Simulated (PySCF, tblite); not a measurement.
# C₄H₂BrF₃O: geometry, infrared bands and NMR shifts

Wanted: the infrared bands and NMR shifts of C₄H₂BrF₃O (`C=C(C(=O)Br)C(F)(F)F`), by calculation.

The runs use tblite 0.8.0 and PySCF 2.14.0, with density-fitted response routines of our own; the level of theory stands in each step. All values are computed, except where a source is named. Atoms count from 0, in the outputs and in this text.

## (1) Starting geometry

11 atoms, charge 0, multiplicity 1; geometry from: force field or distance geometry start.

Bonds of the start (Å): C0–C1 1.31, C1–C2 1.48, C2–O3 1.25, C2–Br4 1.90, C1–C5 1.49, C5–F6 1.38, C5–F7 1.40, C5–F8 1.38, C0–H9 1.10, C0–H10 1.07.

## (2) Optimising the geometry with GFN2-xTB

What the job is given:

```
{"job": {"kind": "relax", "xc": "GFN2-xTB", "basis": "xTB"}, "charge": 0, "multiplicity": 1}
C      0.621600     1.274900    -0.307500
C      0.136600     0.085600    -0.051400
C      0.971600    -1.133000    -0.015400
O      0.473900    -2.253400     0.231100
Br     2.822900    -0.927800    -0.392900
C     -1.311000    -0.097100     0.255300
F     -2.019500     1.088100     0.215300
F     -1.431600    -0.641200     1.545000
F     -1.796400    -0.983600    -0.682500
H     -0.109500     2.099200    -0.287400
H      1.646700     1.490800    -0.535700
```

Started as:

```bash
OMP_NUM_THREADS=1 python probes_run.py task.json out
```

The driver reads the jobs from task.json and runs them one after another.

**Question.** This job is followed by: GFN2-xTB harmonic vibrations, gas phase; GIAO PBE0/pcSseg-1 NMR shielding, non-relativistic, gas phase. Predict these results of the whole session: strongest single infrared mode (GFN2-xTB); zero-point energy (GFN2-xTB); 13C shifts against TMS (PBE0/pcSseg-1); 1H shifts against TMS (PBE0/pcSseg-1); 17O shifts against H2O (PBE0/pcSseg-1); 79Br shifts against HBr (PBE0/pcSseg-1); 19F shifts against CFCl3 (PBE0/pcSseg-1, means over atoms taken as alike).

As calculated:

```
                                                                 quantity                           value
                                strongest single infrared mode (GFN2-xTB)           1824 cm⁻¹, 418 km/mol
                                             zero-point energy (GFN2-xTB)                   34.0 kcal/mol
                                   13C shifts against TMS (PBE0/pcSseg-1)  178.0, 152.3, 143.4, 129.9 ppm
                                    1H shifts against TMS (PBE0/pcSseg-1)                  7.72, 7.45 ppm
                                   17O shifts against H2O (PBE0/pcSseg-1)                       640.0 ppm
                                  79Br shifts against HBr (PBE0/pcSseg-1)                         942 ppm
19F shifts against CFCl3 (PBE0/pcSseg-1, means over atoms taken as alike)                       -81.4 ppm
```

The optimisation took 20 steps and gained 0.515 eV; among the close pairs (by a distance rule), C2–O3 changed most, from 1.251 to 1.181 Å. All 27 modes are real, so the xTB geometry is a minimum. The strongest single mode, at 1824 cm⁻¹, moves mainly C2 and O3. Unscaled tight-binding wavenumbers are off by several per cent, some by more. Its intensities can rank the bands wrongly. C2 stands next to heavy halogen, whose spin-orbit shielding this run leaves out, so the computed shift lies too far downfield, most of all for carbon beside Br or I. At PBE0/pcSseg-1: The largest span, 2096 ppm, is at Br4, where the paramagnetic term is -1443 ppm. Spin-orbit coupling is left out, which matters for shieldings and couplings at and beside the heavy atoms.

Timing: one of the runs behind this, the PBE0/pcSseg-1 NMR shielding run (11 atoms in its input), took 87 s (wall time) on one thread (processor not recorded).
